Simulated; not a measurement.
# VOs: ferro- or antiferromagnet

Program: an electronic-structure code. Level of theory: DFT PBE, with the methods named in each step. These are calculated values, not measurements.

## Step 1: The starting structure

Symmetry: Pm-3m, No. 221, cubic system. Conventional cell: a = 3.017 Å, b = 3.017 Å, c = 3.017 Å, α = 90.00°, β = 90.00°, γ = 90.00°. Around V (site symmetry m-3m) lie 8 Os at 2.61 Å. Os (site symmetry m-3m) has 8 V at 2.61 Å as nearest neighbours.

Coordinates:

```xyz
4
Lattice="3.0166 3.0166 0.0000 3.0166 0.0000 3.0166 3.0166 0.0000 -3.0166" Properties=species:S:1:pos:R:3 pbc="T T T"
V     0.0000    0.0000    0.0000
V     3.0166    0.0000    0.0000
Os    4.5249    1.5083   -1.5083
Os    4.5249    1.5083    1.5083
```

In patterns such as +-, the signs follow the magnetic atoms in the order of the input.

Atoms are numbered in the order of the input: V1, V2, Os3, Os4.

## Step 2: Parallel moments, PAW

Contents of input.yaml:

```yaml
crystal:
  lattice:
    - [3.01657359, 3.01657359, 0.0]
    - [3.01657359, 0.0, 3.01657359]
    - [3.01657359, 0.0, -3.01657359]
  atoms:
    - { symbol: V, position: [0.0, 0.0, 0.0], spin: 2.0 }
    - { symbol: V, position: [0.0, 0.5, 0.5], spin: 2.0 }
    - { symbol: Os, position: [0.5, 0.25, 0.75] }
    - { symbol: Os, position: [0.5, 0.75, 0.25] }
magnetization:
  spin_polarized: true
kpoints:
  mp_grid: { grid: [10, 10, 10] }
scf:
  occupations: { method: fermi_dirac, width: 0.03 }
  lower_state_search: "off"
hamiltonian:
  xc: pbe
  pseudopotentials: { kind: paw }
output:
  forces: true
  stress: true
  eigenvalues: true
  populations: true
```

Command:

```
$ dft run input.yaml --threads 2 --pin off --max-ram 6144MiB --backend cpu --events-out ev --progress --plain --runs-dir out
```

What time and memory should one allow on 2 threads of Arm Neoverse V2, shared host?

About 9.7 s, with a peak of 0.44 GiB.
